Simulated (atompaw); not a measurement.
# Cerium: generating and testing a PAW (atompaw) potential

Aim: build the potential from the settings below, then test how well it stands in for the atom: scattering, ghost states and the plane-wave cutoff that it needs.

The numbers are computed with atompaw 4.2.0.5 (LDA (PW92), scalar-relativistic, spin-unpolarised reference atom).

4 further runs of the same task are left out: 4 set aside as unsound or not needed.

### 1 The atom and the settings

The settings as typed:

| Quantity | Value |
| --- | --- |
| element | cerium (Ce, Z = 58) |
| type | PAW |
| frozen core | [Kr] 4d10 |
| valence charge | 12 |
| reference configuration | 4f1 5s2 5p6 5d1 6s2 6p0 |
| partial waves | 5s (bound): rc 2.50 bohr; 6s (bound): rc 3.00 bohr; 5p (bound): rc 2.00 bohr; 6p (bound, empty): rc 3.00 bohr; 5d (bound): rc 3.00 bohr; 5d channel at 1.7 Ry: rc 3.00 bohr; 4f (bound): rc 1.05 bohr; 4f channel at 0.1 Ry: rc 2.72 bohr |
| local potential | bessel scheme, radius 2.65 bohr |
| core correction | smooth core density matched at 2.85 bohr |
| augmentation charge | gaussian compensation charge, radius 2.20 bohr; PAW radius 3.00 bohr; waves and projectors: custom rrkj gramschmidtortho |

An earlier all-electron run gives the scale for the radii.

All-electron outer shells of the reference configuration (LDA (PW92), scalar-relativistic, ld1.x):

| shell | level (eV) | outermost node (bohr) | outermost maximum (bohr) |
| --- | --- | --- | --- |
| 4p | -210.63 | 0.33 | 0.62 |
| 4d | -110.44 | 0.31 | 0.66 |
| 5s | -40.73 | 0.75 | 1.37 |
| 5p | -23.30 | 0.81 | 1.53 |
| 4f | -5.61 | – | 0.71 |
| 6s | -3.88 | 1.81 | 3.68 |
| 5d | -3.18 | 0.92 | 2.18 |
| 6p | -1.41 | 2.15 | 4.90 |

### 2 Generation

File Ce.input:

```
Ce 58
LDA-PW scalarrelativistic loggrid 2001 logderivrange -5 5 251
6 6 5 4 0 0
6 1 0
5 2 1
4 3 1
0 0 0
c
c
c
c
v
v
c
c
c
v
v
c
c
v
v
3
3.00 2.20 2.65 2.85
n
n
y
1.7
n
y
0.1
n
custom rrkj gramschmidtortho gaussian
bessel
2.50
3.00
2.00
3.00
3.00
3.00
1.05
2.72
PWSCFOUT
UPFDX 0.0125d0 UPFXMIN -7.d0 UPFZMESH 58.d0
END
```

The run is started by

```bash
atompaw < Ce.input > Ce.log
```

Output in the file Ce (summary file):

```text
 Completed calculations for Ce (AE)

 Exchange-correlation type: LDA, Perdew-Wang correlation

 Radial integration grid is logarithmic 
 r0 =   1.1590330E-04 h =   6.7223912E-03   n =      2001 rmax =   8.0000000E+01

 Scalar relativistic calculation

 AEatom converged in  34 iterations
   nz     =  58.00
   delta  =       2.049406804718E-14

 All Electron Orbital energies:         
  n  l      occupancy      energy
  1  0      2.0000000E+00 -2.9568419E+03
  2  0      2.0000000E+00 -4.7351304E+02
  3  0      2.0000000E+00 -1.0192874E+02
  4  0      2.0000000E+00 -2.0595943E+01
  5  0      2.0000000E+00 -2.9935418E+00
  6  0      2.0000000E+00 -2.8525162E-01
  2  1      6.0000000E+00 -4.2428871E+02
  3  1      6.0000000E+00 -8.6272413E+01
  4  1      6.0000000E+00 -1.5480784E+01
  5  1      6.0000000E+00 -1.7127197E+00
  6  1      0.0000000E+00 -1.0359403E-01
  3  2      1.0000000E+01 -6.3974066E+01
  4  2      1.0000000E+01 -8.1170450E+00
  5  2      1.0000000E+00 -2.3372139E-01
  4  3      1.0000000E+00 -4.1258899E-01

 Total energy
   Total                    :   -17707.77357490148643

 ---
 Completed calculations for Ce (SC)

 Exchange-correlation type: LDA, Perdew-Wang correlation

 Radial integration grid is logarithmic 
 r0 =   1.1590330E-04 h =   6.7223912E-03   n =      2001 rmax =   8.0000000E+01

 Scalar relativistic calculation

 SCatom converged in   4 iterations
   nz     =  58.00
   delta  =       4.401415920794E-15

 Valence Electron Orbital energies:         
  n  l      occupancy      energy
   5  0      2.0000000E+00 -2.9935418E+00
   6  0      2.0000000E+00 -2.8525162E-01
   5  1      6.0000000E+00 -1.7127197E+00
   6  1      0.0000000E+00 -1.0359403E-01
   5  2      1.0000000E+00 -2.3372139E-01
   4  3      1.0000000E+00 -4.1258898E-01

 Total energy
   Total                    :   -17707.77357489716815
   Valence                  :     -468.36900301371776

 PAW parameters: 
       lmax =            3
         rc =    3.0085632617919149     
        irc =         1513
   rc_shape =    2.2082904993137569     
    rc_vloc =    2.6656679011497459     
    rc_core =    2.8510330002164754     
   Vloc: truncated form - Vps(r)=A.sin(qr)/r for r<rc
   Projector type: RRKJ pseudization + Gram-Schmidt ortho.
   Gaussian compensation charge shape with gausstol =   1.0000E-04

 Number of basis functions     8
 No.   n  nodes  l      Energy         Cp coeff         Occ
  1    5    4    0   -0.2993542E+01  0.1000000E+01  0.2000000E+01
  2    6    5    0   -0.2852516E+00  0.1263583E+02  0.2000000E+01
  3    5    3    1   -0.1712720E+01  0.1000000E+01  0.6000000E+01
  4    6    4    1   -0.1035940E+00  0.4010774E+00  0.0000000E+00
  5    5    2    2   -0.2337214E+00  0.1000000E+01  0.1000000E+01
  6  999    3    2    0.1700000E+01  0.7652865E+00  0.0000000E+00
  7    4    0    3   -0.4125890E+00  0.1000000E+01  0.1000000E+01
  8  999    1    3    0.1000000E+00  0.1018462E+01  0.0000000E+00

 Eigenvalues of overlap operator (in the basis of projectors):
    1        2.12369323E-02
    2        1.10945065E-01
    3        2.82305787E-01
    4        3.78527968E-01
    5        2.06139037E+00
    6        7.91276670E+00
    7        7.69018422E+01
    8        2.43097302E+03

 Orbital leakage outside PAW augmentation regions
   orb  is_core?  %out_of_sphere
   1 0    T           0.00
   2 0    T           0.00
   3 0    T           0.00
   4 0    T           0.00
   5 0    F           0.90
   6 0    F          82.47
   2 1    T           0.00
   3 1    T           0.00
   4 1    T           0.00
   5 1    F           3.88
   6 1    F          94.65
   3 2    T           0.00
   4 2    T           0.00
   5 2    F          39.88
   4 3    F           1.62

 Summary of PAW energies
   Total valence energy     :   -468.36935609736895
   Smooth energy            :    147.85112535261976
   One center               :   -616.22048144998871
   Smooth kinetic           :     37.77020593458687
   Vloc energy              :     66.19423002175927
   Smooth exch-corr         :    -15.21213323272329
   One-center xc            :   -389.97479325928435

  Detected negative values for pseudo core + nhat
    which may cause trouble 
  Please try reducing rc_core and or adjusting compensation charge shape
```

Wall time 12 s (1 thread, shared host).

Partial waves on a coarse radial grid (AE all-electron, PS pseudo):

| r (bohr) | 5d AE | 5d PS | 6s AE | 6s PS |
| --- | --- | --- | --- | --- |
| 0.115 | 0.1522 | 0.0004 | -0.0104 | 0.1680 |
| 0.231 | 0.1165 | 0.0032 | 0.1054 | 0.3296 |
| 0.346 | -0.0884 | 0.0106 | -0.0490 | 0.4746 |
| 0.462 | -0.2389 | 0.0244 | -0.1601 | 0.5989 |
| 0.577 | -0.2749 | 0.0458 | -0.1406 | 0.6954 |
| 0.692 | -0.2227 | 0.0754 | -0.0421 | 0.7616 |
| 0.808 | -0.1198 | 0.1136 | 0.0758 | 0.7960 |
| 0.923 | 0.0016 | 0.1589 | 0.1738 | 0.7980 |
| 1.038 | 0.1237 | 0.2103 | 0.2374 | 0.7697 |
| 1.154 | 0.2367 | 0.2665 | 0.2645 | 0.7138 |
| 1.269 | 0.3341 | 0.3241 | 0.2591 | 0.6356 |
| 1.385 | 0.4158 | 0.3819 | 0.2281 | 0.5392 |
| 1.500 | 0.4807 | 0.4364 | 0.1790 | 0.4317 |
| 1.615 | 0.5310 | 0.4861 | 0.1182 | 0.3180 |
| 1.731 | 0.5685 | 0.5294 | 0.0503 | 0.2025 |
| 1.846 | 0.5945 | 0.5643 | -0.0194 | 0.0917 |
| 1.962 | 0.6111 | 0.5907 | -0.0890 | -0.0127 |
| 2.077 | 0.6197 | 0.6080 | -0.1553 | -0.1064 |
| 2.192 | 0.6220 | 0.6169 | -0.2171 | -0.1887 |
| 2.308 | 0.6191 | 0.6183 | -0.2743 | -0.2600 |
| 2.423 | 0.6121 | 0.6133 | -0.3253 | -0.3195 |
| 2.538 | 0.6019 | 0.6036 | -0.3704 | -0.3690 |
| 2.654 | 0.5892 | 0.5904 | -0.4101 | -0.4102 |
| 2.769 | 0.5747 | 0.5753 | -0.4437 | -0.4440 |
| 2.885 | 0.5588 | 0.5589 | -0.4723 | -0.4724 |
| 3.000 | 0.5420 | 0.5420 | -0.4957 | -0.4957 |

### 3 Logarithmic derivatives

Taken from the files of the generation run. The phase is arctan(r·u′/u) with u = r·R, unwrapped, with energies in Ry. A pole is an energy at which the radial function vanishes at the test radius. The pseudo phase is shifted by a multiple of π to meet the all-electron one at the reference energy. Levels narrower than the energy grid can be missing from the poles. The last column is the largest difference on the grid between −1 and +1 Ry.

| channel | radius (bohr) | reference (Ry) | poles AE | poles PS | window around the reference with phases within 0.05 rad (Ry) | largest difference near zero (rad) |
| --- | --- | --- | --- | --- | --- | --- |
| s | 3.01 | -0.29 | -2.91, 2.74 | -2.91, 2.22 | below 2.2 | 0.027 |
| p | 3.01 | -0.10 | -1.50, 3.95 | -1.50, 4.56 | below 1.1 | 0.035 |
| d | 3.01 | -0.23 | 0.58 | 0.58 | below 2.7 | 0.002 |
| f | 3.01 | -0.41 | -0.36, 3.19 | -0.36, 2.63 | below 1.0 | 0.036 |

Phases (rad) along the scan:

| E (Ry) | f AE | f PS | s AE | s PS |
| --- | --- | --- | --- | --- |
| -5.00 | 1.428 | 1.427 | 1.398 | 1.397 |
| -4.52 | 1.421 | 1.421 | 1.384 | 1.383 |
| -4.04 | 1.414 | 1.413 | 1.361 | 1.360 |
| -3.56 | 1.405 | 1.404 | 1.315 | 1.313 |
| -3.08 | 1.393 | 1.393 | 0.169 | 0.161 |
| -2.60 | 1.380 | 1.379 | -1.726 | -1.727 |
| -2.12 | 1.362 | 1.361 | -1.791 | -1.793 |
| -1.64 | 1.338 | 1.337 | -1.847 | -1.848 |
| -1.16 | 1.300 | 1.299 | -1.923 | -1.925 |
| -0.68 | 1.197 | 1.196 | -2.062 | -2.062 |
| -0.20 | -1.793 | -1.793 | -2.408 | -2.409 |
| 0.28 | -1.953 | -1.953 | -3.423 | -3.441 |
| 0.76 | -2.180 | -2.188 | -4.221 | -4.248 |
| 1.24 | -2.918 | -3.050 | -4.479 | -4.508 |
| 1.72 | -4.106 | -4.258 | -4.593 | -4.629 |
| 2.20 | -4.483 | -4.585 | -4.660 | -4.709 |
| 2.68 | -4.626 | -4.724 | -4.707 | -4.782 |
| 3.16 | -4.708 | -4.828 | -4.746 | -4.879 |
| 3.64 | -4.772 | -4.947 | -4.782 | -5.110 |
| 4.12 | -4.837 | -5.167 | -4.820 | -6.492 |
| 4.60 | -4.926 | -5.847 | -4.868 | -7.503 |

### 4 Plane-wave convergence, by spherical Bessel functions

This step uses the generator's waves and projectors in a separate script. Basis: spherical Bessel functions vanishing at 20 bohr, q² up to the cutoff; potential fixed at the reference.

All-electron valence levels (Ry): 5s -2.9935, 6s -0.2853, 5p -1.7127, 6p -0.1036, 5d -0.2337, 4f -0.4126. The lowest levels of each channel (Ry) by cutoff; the last column sums, over occupied levels, occupation times the distance from the level at 400 Ry. A positive value at high cutoff is not a bound level.

```
cutoff (Ry)     s #1     s #2     p #1     p #2     d #1     f #1  Σ f·Δε (mRy)
          8  -2.9920  -0.2754  -1.6688  -0.0805  -0.2302   0.0931         796.1
         15  -2.9933  -0.2850  -1.7092  -0.1032  -0.2336   0.0931         527.8
         21  -2.9935  -0.2852  -1.7125  -0.1034  -0.2337   0.0931         507.3
         35  -2.9935  -0.2853  -1.7127  -0.1036  -0.2337   0.0931         506.1
         50  -2.9935  -0.2853  -1.7127  -0.1036  -0.2337   0.0931         505.9
         60  -2.9935  -0.2853  -1.7127  -0.1036  -0.2337   0.0931         505.8
         90  -2.9935  -0.2853  -1.7127  -0.1036  -0.2337  -0.3350          77.7
        110  -2.9935  -0.2853  -1.7127  -0.1036  -0.2337  -0.4051           7.6
        120  -2.9935  -0.2853  -1.7127  -0.1036  -0.2337  -0.4098           3.0
        160  -2.9935  -0.2853  -1.7127  -0.1036  -0.2337  -0.4112           1.5
        180  -2.9935  -0.2853  -1.7127  -0.1036  -0.2337  -0.4119           0.8
        230  -2.9935  -0.2853  -1.7127  -0.1036  -0.2337  -0.4124           0.3
        400  -2.9935  -0.2853  -1.7127  -0.1036  -0.2337  -0.4126           0.0
```

The sum stays within 10 mRy from 110 Ry and within 1 mRy from 180 Ry. The sum leaves out empty levels, which can need more. Ghost test: no level below the all-electron spectrum of its channel (s, p, d, f tested).

### 5 Results

```
                                                quantity                                              value
               cutoffs for 10 and 1 mRy, occupied levels                                  110 Ry and 180 Ry
                                            bound ghosts                                         none found
largest phase difference near zero energy, channels read                                          0.036 rad
         lowest eigenvalue of the overlap (Bessel basis)                                          0.014 (p)
        share of valence orbitals outside the PAW sphere  5s 1 %, 6s 82 %, 5p 4 %, 6p 95 %, 5d 40 %, 4f 2 %
                                                UPF file                                        not written
```

By its cutoff, 110 Ry for the looser tolerance, it is hard. The slowest occupied level is 4f: taken alone it needs 180 Ry to come within 1 mRy, against 18 Ry for 5p. The Bessel-basis test finds no level below the valence levels. Of the channels read, f scatters worst near zero energy, by up to 0.04 rad. The pseudo core plus compensation charge is negative at some radii, so no UPF file was written.
